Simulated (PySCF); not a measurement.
# C₃H₇GeN: core binding energies at several levels of theory

Aim: compute the core binding energies of C₃H₇GeN (`C#[C][Ge@@H]([CH3])[NH2]`) at several levels, and see how far they spread and what each costs.

Programs: PySCF 2.14.0, with density-fitted response routines of our own. Each step states its level of theory. These are calculated values for one molecule in the gas phase, unless marked as measured. Atoms are numbered from 0 throughout.

## 1. The molecule as given

12 atoms, charge 0, multiplicity 1; geometry from: GFN2-xTB. The atoms were then displaced at random by about 0.01 Å, so the start is not that level's minimum.

Bonds of the start (Å): C0–C1 1.17, C1–Ge2 1.91, Ge2–C3 1.93, Ge2–N4 1.83, C0–H5 1.09, Ge2–H6 1.52, C3–H7 1.09, C3–H8 1.13, C3–H9 1.07, N4–H10 1.01, N4–H11 0.99.

## 2. Geometry optimisation at PBE0-D3(BJ)/def2-SVP

What the job is given:

```
{"job": {"xc": "PBE0", "basis": "def2-SVP", "d3": "d3bj", "grid": 1, "shake": 0.01, "kind": "geom"}, "charge": 0, "multiplicity": 1}
C     -1.246910     2.506030    -0.159920
C     -0.665860     1.531140     0.126500
Ge     0.313590    -0.063280     0.508210
C     -0.709630    -1.643800     0.075900
N      1.884900    -0.175450    -0.430890
H     -1.811150     3.409640    -0.401950
H      0.763080     0.026350     1.960910
H     -1.021800    -1.623730    -0.972420
H     -1.647410    -1.683500     0.701400
H     -0.168120    -2.550930     0.268570
H      2.542090     0.578580    -0.279670
H      1.806910    -0.339340    -1.405660
```

The run is started by

```sh
$ OMP_NUM_THREADS=1 python probes_run.py task.json out
```

The driver reads the jobs from task.json and runs them one after another.

What it wrote:

```text
step   0  E = -2249.37341930  max force = 0.102030
step   1  E = -2249.37978151  max force = 0.010444
step   2  E = -2249.38049580  max force = 0.002668
step   3  E = -2249.38076622  max force = 0.002580
step   4  E = -2249.38081559  max force = 0.001201
step   5  E = -2249.38083304  max force = 0.000519
step   6  E = -2249.38084086  max force = 0.000458
step   7  E = -2249.38084639  max force = 0.000512
step   8  E = -2249.38084897  max force = 0.000314
optimisation converged
```

Wall time 57 s (1 thread of Arm Neoverse V1, shared host); peak memory 0.51 GiB.

Relaxation path:

```
step  energy from step 0 (eV)  largest force component (eV/Å)
   0                   0.0000                          5.2466
   1                  -0.1731                          0.5371
   2                  -0.1926                          0.1372
   3                  -0.1999                          0.1327
   4                  -0.2013                          0.0618
   5                  -0.2017                          0.0267
   6                  -0.2020                          0.0236
   7                  -0.2021                          0.0263
   8                  -0.2022                          0.0161
```

Close pairs (by a distance rule), those that changed most:

```
  bond  before (Å)  after (Å)  change (Å)
 C0–C1       1.170      1.218      +0.047
 C3–H8       1.128      1.099      -0.029
N4–H11       0.992      1.018      +0.026
 C3–H9       1.074      1.099      +0.025
 C0–H5       1.092      1.076      -0.017
Ge2–H6       1.523      1.537      +0.014
C1–Ge2       1.910      1.922      +0.012
Ge2–C3       1.932      1.940      +0.008
```

The final coordinates are the input of the step that follows.

```
                         at the end point                value
  point group (found at 0.08 Å tolerance)                   C1
rotational constants (GHz, main isotopes)  5.001, 2.454, 1.908
                        dipole moment (D)                 0.95
```

## 3. Core holes by ΔSCF: SCAN, X2C

What the job is given:

```
{"job": {"kind": "xps"}, "charge": 0, "multiplicity": 1}
C     -1.003128     2.594257    -0.422853
C     -0.474801     1.564951    -0.042589
Ge     0.377543    -0.066779     0.510181
C     -0.900447    -1.515372     0.329468
N      1.851413    -0.469243    -0.506515
H     -1.469530     3.504471    -0.755850
H      0.869316     0.132722     1.952818
H     -1.245069    -1.585618    -0.712551
H     -1.773897    -1.339161     0.972781
H     -0.427179    -2.466387     0.612316
H      2.596779     0.220015    -0.441396
H      1.640954    -0.604811    -1.492876
```

Method: delta-SCF UKS SCAN, pcX-2 on the ionised atom, pcseg-1 elsewhere, spin-free X2C.

What it wrote:

```text
ground state, core basis on atom 0 (C), 149 functions
  cycle   1  E = -2267.04271523  |g| = 6.68e-01
  cycle   2  E = -2266.93126794  |g| = 9.21e-01
  cycle   3  E = -2267.14639328  |g| = 1.62e-01
  cycle   4  E = -2267.15221682  |g| = 7.03e-02
  cycle   5  E = -2267.15315256  |g| = 3.87e-02
  cycle   6  E = -2267.15353799  |g| = 6.46e-03
  cycle   7  E = -2267.15354877  |g| = 1.82e-03
  cycle   8  E = -2267.15355258  |g| = 8.12e-04
  cycle   9  E = -2267.15355485  |g| = 1.80e-04
  E(ground) = -2267.29401326 Eh
hole in C 1s of atom 0
  cycle   1  E = -2255.91033541  |g| = 1.50e+00
  cycle   2  E = -2252.42442311  |g| = 2.57e+00
  cycle   3  E = -2255.95246509  |g| = 9.71e-01
  cycle   4  E = -2256.28059627  |g| = 6.70e-01
  cycle   5  E = -2256.43870749  |g| = 3.36e-01
  cycle   6  E = -2256.48896273  |g| = 8.20e-02
  cycle   7  E = -2256.49288645  |g| = 3.06e-02
  cycle   8  E = -2256.49351918  |g| = 1.60e-02
  cycle   9  E = -2256.49381643  |g| = 8.33e-03
  cycle  10  E = -2256.49396626  |g| = 5.69e-03
  cycle  11  E = -2256.49405027  |g| = 2.52e-03
  cycle  12  E = -2256.49406378  |g| = 1.07e-03
  cycle  13  E = -2256.49406221  |g| = 4.27e-04
  E(ion) = -2256.63347872 Eh   <S^2> = 0.8475   hole on atom = 1.000   binding energy = 290.088 eV
ground state, core basis on atom 1 (C), 149 functions
  cycle   1  E = -2267.15452445  |g| = 6.61e-02
  cycle   2  E = -2267.15211857  |g| = 1.01e-01
  cycle   3  E = -2267.15424302  |g| = 4.76e-02
  cycle   4  E = -2267.15484465  |g| = 5.94e-03
  cycle   5  E = -2267.15485149  |g| = 1.52e-03
  cycle   6  E = -2267.15485187  |g| = 2.76e-04
  E(ground) = -2267.29507802 Eh
hole in C 1s of atom 1
  cycle   1  E = -2255.91837613  |g| = 1.51e+00
  cycle   2  E = -2253.41569563  |g| = 2.34e+00
  cycle   3  E = -2256.09178780  |g| = 8.66e-01
  cycle   4  E = -2256.39649598  |g| = 4.80e-01
  cycle   5  E = -2256.46025048  |g| = 2.84e-01
  cycle   6  E = -2256.49482839  |g| = 8.92e-02
  cycle   7  E = -2256.49962029  |g| = 2.20e-02
  cycle   8  E = -2256.50016203  |g| = 1.36e-02
  cycle   9  E = -2256.50051066  |g| = 8.56e-03
  cycle  10  E = -2256.50072508  |g| = 5.21e-03
  cycle  11  E = -2256.50079109  |g| = 2.62e-03
  cycle  12  E = -2256.50080102  |g| = 9.63e-04
  cycle  13  E = -2256.50080199  |g| = 3.49e-04
  E(ion) = -2256.63997159 Eh   <S^2> = 0.8716   hole on atom = 1.000   binding energy = 289.940 eV
ground state, core basis on atom 3 (C), 149 functions
  cycle   1  E = -2267.15061846  |g| = 5.82e-02
  cycle   2  E = -2267.15013619  |g| = 4.67e-02
  cycle   3  E = -2267.14977089  |g| = 5.92e-02
  cycle   4  E = -2267.15070307  |g| = 1.05e-02
  cycle   5  E = -2267.15072693  |g| = 7.01e-04
  cycle   6  E = -2267.15072484  |g| = 1.35e-04
  E(ground) = -2267.29022376 Eh
hole in C 1s of atom 3
  cycle   1  E = -2255.90760105  |g| = 1.50e+00
  cycle   2  E = -2255.22235161  |g| = 1.80e+00
  cycle   3  E = -2256.40577015  |g| = 3.98e-01
  cycle   4  E = -2256.37037578  |g| = 4.37e-01
  cycle   5  E = -2256.47682330  |g| = 9.99e-02
  cycle   6  E = -2256.48157311  |g| = 3.32e-02
  cycle   7  E = -2256.48207134  |g| = 1.03e-02
  cycle   8  E = -2256.48210520  |g| = 6.70e-03
  cycle   9  E = -2256.48213307  |g| = 1.13e-03
  cycle  10  E = -2256.48213403  |g| = 5.10e-04
  cycle  11  E = -2256.48213599  |g| = 1.83e-04
  E(ion) = -2256.62101939 Eh   <S^2> = 0.7681   hole on atom = 1.000   binding energy = 290.324 eV
ground state, core basis on atom 4 (N), 149 functions
  cycle   1  E = -2267.16550310  |g| = 7.37e-02
  cycle   2  E = -2267.16546653  |g| = 2.28e-02
  cycle   3  E = -2267.16526390  |g| = 3.63e-02
  cycle   4  E = -2267.16556325  |g| = 9.56e-03
  cycle   5  E = -2267.16558349  |g| = 2.55e-03
  cycle   6  E = -2267.16558655  |g| = 4.82e-04
  E(ground) = -2267.30349098 Eh
hole in N 1s of atom 4
  cycle   1  E = -2251.59541302  |g| = 1.86e+00
  cycle   2  E = -2250.49677039  |g| = 2.24e+00
  cycle   3  E = -2252.15538042  |g| = 5.31e-01
  cycle   4  E = -2252.14303974  |g| = 5.00e-01
  cycle   5  E = -2252.27483495  |g| = 2.32e-01
  cycle   6  E = -2252.30403955  |g| = 4.80e-02
  cycle   7  E = -2252.30525483  |g| = 8.26e-03
  cycle   8  E = -2252.30529255  |g| = 3.45e-03
  cycle   9  E = -2252.30529816  |g| = 1.91e-03
  cycle  10  E = -2252.30530044  |g| = 8.03e-04
  cycle  11  E = -2252.30530252  |g| = 2.96e-04
  E(ion) = -2252.44230587 Eh   <S^2> = 0.7660   hole on atom = 1.000   binding energy = 404.393 eV
```

Run time: 29 s. Hardware: 1 thread of Arm Neoverse V1, shared host; peak memory 0.52 GiB.

Binding energies by hole, beside the orbital energy of the ground state; the difference holds orbital relaxation and, for a density functional, its self-interaction error:

```
     hole  stands for                 environment          ΔSCF (eV)  −ε (eV)   ⟨S²⟩
C1s on C0          C0      terminal alkyne carbon             290.09    273.6  0.848
C1s on C1          C1               alkyne carbon  289.94 (doubtful)    273.4  0.872
C1s on C3          C3  methyl carbon bonded to Ge             290.32    273.6  0.768
N1s on N4          N4  nitrogen bonded to Ge, 2 H             404.39    385.5  0.766
```

Doubtful: the ion did not converge, its hole moved, or its ⟨S²⟩ is well above 0.75. Rows just under that mark are hardly safer.

## 4. Core holes by ΔSCF: B3LYP, X2C

The job, as its differences from that of step 3:

```diff
@@ -1,2 +1,2 @@
-{"job": {"kind": "xps"}, "charge": 0, "multiplicity": 1}
+{"job": {"kind": "xps", "xc": "B3LYP"}, "charge": 0, "multiplicity": 1}
 C     -1.003128     2.594257    -0.422853
```

Method: delta-SCF UKS B3LYP, pcX-2 on the ionised atom, pcseg-1 elsewhere, spin-free X2C.

What it wrote:

```text
ground state, core basis on atom 0 (C), 149 functions
  cycle   1  E = -2267.25635661  |g| = 5.80e-01
  cycle   2  E = -2267.20346834  |g| = 7.42e-01
  cycle   3  E = -2267.33658129  |g| = 9.39e-02
  cycle   4  E = -2267.33844459  |g| = 3.27e-02
  cycle   5  E = -2267.33867237  |g| = 1.42e-02
  cycle   6  E = -2267.33871794  |g| = 5.44e-03
  cycle   7  E = -2267.33872623  |g| = 8.40e-04
  cycle   8  E = -2267.33872547  |g| = 2.33e-04
  E(ground) = -2267.34238786 Eh
hole in C 1s of atom 0
  cycle   1  E = -2256.09803023  |g| = 1.51e+00
  cycle   2  E = -2253.58030838  |g| = 2.41e+00
  cycle   3  E = -2256.31983655  |g| = 8.09e-01
  cycle   4  E = -2256.55744732  |g| = 5.00e-01
  cycle   5  E = -2256.64713778  |g| = 2.26e-01
  cycle   6  E = -2256.66890958  |g| = 5.24e-02
  cycle   7  E = -2256.67044885  |g| = 1.53e-02
  cycle   8  E = -2256.67059885  |g| = 6.48e-03
  cycle   9  E = -2256.67064521  |g| = 3.24e-03
  cycle  10  E = -2256.67066288  |g| = 1.88e-03
  cycle  11  E = -2256.67067535  |g| = 8.43e-04
  cycle  12  E = -2256.67067460  |g| = 1.55e-04
  E(ion) = -2256.67432102 Eh   <S^2> = 0.7835   hole on atom = 1.000   binding energy = 290.293 eV
ground state, core basis on atom 1 (C), 149 functions
  cycle   1  E = -2267.33961333  |g| = 4.56e-02
  cycle   2  E = -2267.33911947  |g| = 4.91e-02
  cycle   3  E = -2267.33945765  |g| = 3.29e-02
  cycle   4  E = -2267.33972644  |g| = 4.29e-03
  cycle   5  E = -2267.33973106  |g| = 5.41e-04
  cycle   6  E = -2267.33973142  |g| = 1.04e-04
  E(ground) = -2267.34336569 Eh
hole in C 1s of atom 1
  cycle   1  E = -2256.10793371  |g| = 1.52e+00
  cycle   2  E = -2254.86659037  |g| = 2.11e+00
  cycle   3  E = -2256.48845853  |g| = 6.47e-01
  cycle   4  E = -2256.63209586  |g| = 3.10e-01
  cycle   5  E = -2256.67717835  |g| = 4.81e-02
  cycle   6  E = -2256.67845680  |g| = 1.65e-02
  cycle   7  E = -2256.67865281  |g| = 6.12e-03
  cycle   8  E = -2256.67873764  |g| = 3.51e-03
  cycle   9  E = -2256.67879195  |g| = 1.57e-03
  cycle  10  E = -2256.67880169  |g| = 9.32e-04
  cycle  11  E = -2256.67880131  |g| = 3.59e-04
  E(ion) = -2256.68243080 Eh   <S^2> = 0.7890   hole on atom = 1.000   binding energy = 290.099 eV
ground state, core basis on atom 3 (C), 149 functions
  cycle   1  E = -2267.33578076  |g| = 4.34e-02
  cycle   2  E = -2267.33559045  |g| = 3.25e-02
  cycle   3  E = -2267.33558565  |g| = 3.27e-02
  cycle   4  E = -2267.33584820  |g| = 7.05e-03
  cycle   5  E = -2267.33586066  |g| = 5.00e-04
  E(ground) = -2267.33942548 Eh
hole in C 1s of atom 3
  cycle   1  E = -2256.09668169  |g| = 1.51e+00
  cycle   2  E = -2255.58358996  |g| = 1.72e+00
  cycle   3  E = -2256.62595099  |g| = 2.89e-01
  cycle   4  E = -2256.63178391  |g| = 2.45e-01
  cycle   5  E = -2256.66202101  |g| = 5.45e-02
  cycle   6  E = -2256.66342389  |g| = 1.73e-02
  cycle   7  E = -2256.66356470  |g| = 4.26e-03
  cycle   8  E = -2256.66357381  |g| = 2.01e-03
  cycle   9  E = -2256.66357586  |g| = 4.98e-04
  E(ion) = -2256.66719731 Eh   <S^2> = 0.7601   hole on atom = 1.000   binding energy = 290.406 eV
ground state, core basis on atom 4 (N), 149 functions
  cycle   1  E = -2267.34998636  |g| = 5.31e-02
  cycle   2  E = -2267.34995259  |g| = 2.16e-02
  cycle   3  E = -2267.34991972  |g| = 2.47e-02
  cycle   4  E = -2267.35004839  |g| = 2.94e-03
  cycle   5  E = -2267.35005077  |g| = 1.44e-03
  cycle   6  E = -2267.35005123  |g| = 2.30e-04
  E(ground) = -2267.35359849 Eh
hole in N 1s of atom 4
  cycle   1  E = -2251.79024900  |g| = 1.87e+00
  cycle   2  E = -2251.21610526  |g| = 2.04e+00
  cycle   3  E = -2252.44057583  |g| = 3.47e-01
  cycle   4  E = -2252.44597636  |g| = 2.83e-01
  cycle   5  E = -2252.48752432  |g| = 8.40e-02
  cycle   6  E = -2252.49097030  |g| = 1.85e-02
  cycle   7  E = -2252.49116684  |g| = 2.38e-03
  cycle   8  E = -2252.49117036  |g| = 8.00e-04
  cycle   9  E = -2252.49117120  |g| = 5.46e-04
  cycle  10  E = -2252.49117156  |g| = 1.68e-04
  E(ion) = -2252.49474574 Eh   <S^2> = 0.7592   hole on atom = 1.000   binding energy = 404.330 eV
```

Run time: 37 s. Hardware: 1 thread of Arm Neoverse V1, shared host; peak memory 0.59 GiB.

The holes in one table. −ε is the ground-state orbital energy:

```
     hole  stands for                 environment  ΔSCF (eV)  −ε (eV)   ⟨S²⟩
C1s on C0          C0      terminal alkyne carbon     290.29    277.0  0.783
C1s on C1          C1               alkyne carbon     290.10    276.7  0.789
C1s on C3          C3  methyl carbon bonded to Ge     290.41    276.9  0.760
N1s on N4          N4  nitrogen bonded to Ge, 2 H     404.33    389.3  0.759
```

## 5. Core-electron binding energies: PBE0, X2C

The job, as its differences from that of step 4:

```diff
@@ -1,2 +1,2 @@
-{"job": {"kind": "xps", "xc": "B3LYP"}, "charge": 0, "multiplicity": 1}
+{"job": {"kind": "xps", "xc": "PBE0"}, "charge": 0, "multiplicity": 1}
 C     -1.003128     2.594257    -0.422853
```

Level: delta-SCF UKS PBE0, pcX-2 on the ionised atom, pcseg-1 elsewhere, spin-free X2C.

What it wrote:

```text
ground state, core basis on atom 0 (C), 149 functions
  cycle   1  E = -2266.73868810  |g| = 5.15e-01
  cycle   2  E = -2266.71849351  |g| = 5.90e-01
  cycle   3  E = -2266.80195761  |g| = 7.72e-02
  cycle   4  E = -2266.80314800  |g| = 3.09e-02
  cycle   5  E = -2266.80334294  |g| = 1.41e-02
  cycle   6  E = -2266.80338996  |g| = 4.06e-03
  cycle   7  E = -2266.80339515  |g| = 6.26e-04
  cycle   8  E = -2266.80339291  |g| = 1.81e-04
  E(ground) = -2266.80633811 Eh
hole in C 1s of atom 0
  cycle   1  E = -2255.58187986  |g| = 1.51e+00
  cycle   2  E = -2253.62710446  |g| = 2.23e+00
  cycle   3  E = -2255.88198355  |g| = 7.15e-01
  cycle   4  E = -2256.07879230  |g| = 4.08e-01
  cycle   5  E = -2256.13948871  |g| = 1.83e-01
  cycle   6  E = -2256.15385544  |g| = 4.19e-02
  cycle   7  E = -2256.15490181  |g| = 1.28e-02
  cycle   8  E = -2256.15505383  |g| = 6.24e-03
  cycle   9  E = -2256.15512377  |g| = 3.76e-03
  cycle  10  E = -2256.15516896  |g| = 2.26e-03
  cycle  11  E = -2256.15518454  |g| = 7.76e-04
  cycle  12  E = -2256.15518578  |g| = 1.47e-04
  E(ion) = -2256.15810964 Eh   <S^2> = 0.8009   hole on atom = 1.000   binding energy = 289.753 eV
ground state, core basis on atom 1 (C), 149 functions
  cycle   1  E = -2266.80490807  |g| = 6.14e-02
  cycle   2  E = -2266.80438655  |g| = 5.08e-02
  cycle   3  E = -2266.80449920  |g| = 4.62e-02
  cycle   4  E = -2266.80504278  |g| = 1.51e-03
  cycle   5  E = -2266.80504483  |g| = 2.51e-04
  E(ground) = -2266.80794834 Eh
hole in C 1s of atom 1
  cycle   1  E = -2255.59034071  |g| = 1.52e+00
  cycle   2  E = -2254.64992106  |g| = 1.95e+00
  cycle   3  E = -2255.95783405  |g| = 6.75e-01
  cycle   4  E = -2256.12871791  |g| = 2.53e-01
  cycle   5  E = -2256.16100629  |g| = 3.99e-02
  cycle   6  E = -2256.16196151  |g| = 2.05e-02
  cycle   7  E = -2256.16224421  |g| = 8.13e-03
  cycle   8  E = -2256.16239127  |g| = 5.65e-03
  cycle   9  E = -2256.16250021  |g| = 3.39e-03
  cycle  10  E = -2256.16254134  |g| = 9.71e-04
  cycle  11  E = -2256.16254129  |g| = 3.27e-04
  E(ion) = -2256.16544763 Eh   <S^2> = 0.8117   hole on atom = 1.000   binding energy = 289.597 eV
ground state, core basis on atom 3 (C), 149 functions
  cycle   1  E = -2266.80065028  |g| = 5.96e-02
  cycle   2  E = -2266.80045692  |g| = 3.44e-02
  cycle   3  E = -2266.80032324  |g| = 4.12e-02
  cycle   4  E = -2266.80074848  |g| = 6.74e-03
  cycle   5  E = -2266.80076185  |g| = 4.89e-04
  E(ground) = -2266.80360977 Eh
hole in C 1s of atom 3
  cycle   1  E = -2255.58189275  |g| = 1.51e+00
  cycle   2  E = -2255.21946233  |g| = 1.59e+00
  cycle   3  E = -2256.11659813  |g| = 2.66e-01
  cycle   4  E = -2256.12838737  |g| = 1.95e-01
  cycle   5  E = -2256.14725990  |g| = 4.44e-02
  cycle   6  E = -2256.14819743  |g| = 1.37e-02
  cycle   7  E = -2256.14828804  |g| = 3.51e-03
  cycle   8  E = -2256.14829373  |g| = 1.88e-03
  cycle   9  E = -2256.14829848  |g| = 5.26e-04
  cycle  10  E = -2256.14829687  |g| = 1.20e-04
  E(ion) = -2256.15120027 Eh   <S^2> = 0.7634   hole on atom = 1.000   binding energy = 289.867 eV
ground state, core basis on atom 4 (N), 149 functions
  cycle   1  E = -2266.81499151  |g| = 7.35e-02
  cycle   2  E = -2266.81495844  |g| = 2.44e-02
  cycle   3  E = -2266.81492535  |g| = 2.73e-02
  cycle   4  E = -2266.81509360  |g| = 3.54e-03
  cycle   5  E = -2266.81509499  |g| = 1.21e-03
  cycle   6  E = -2266.81509553  |g| = 2.78e-04
  E(ground) = -2266.81791298 Eh
hole in N 1s of atom 4
  cycle   1  E = -2251.27110671  |g| = 1.87e+00
  cycle   2  E = -2250.87456272  |g| = 1.90e+00
  cycle   3  E = -2251.93569101  |g| = 3.09e-01
  cycle   4  E = -2251.94745988  |g| = 2.19e-01
  cycle   5  E = -2251.97176614  |g| = 6.29e-02
  cycle   6  E = -2251.97368750  |g| = 1.36e-02
  cycle   7  E = -2251.97379305  |g| = 2.23e-03
  cycle   8  E = -2251.97379714  |g| = 9.00e-04
  cycle   9  E = -2251.97379796  |g| = 5.77e-04
  cycle  10  E = -2251.97379916  |g| = 1.24e-04
  E(ion) = -2251.97662143 Eh   <S^2> = 0.7613   hole on atom = 1.000   binding energy = 403.852 eV
```

Wall time 37 s (1 thread of Arm Neoverse V1, shared host); peak memory 0.61 GiB.

Binding energies by hole, beside the orbital energy of the ground state; the difference holds orbital relaxation and, for a density functional, its self-interaction error:

```
     hole  stands for                 environment  ΔSCF (eV)  −ε (eV)   ⟨S²⟩
C1s on C0          C0      terminal alkyne carbon     289.75    278.4  0.801
C1s on C1          C1               alkyne carbon     289.60    278.2  0.812
C1s on C3          C3  methyl carbon bonded to Ge     289.87    278.3  0.763
N1s on N4          N4  nitrogen bonded to Ge, 2 H     403.85    391.1  0.761
```

[end of part 1 of 3]
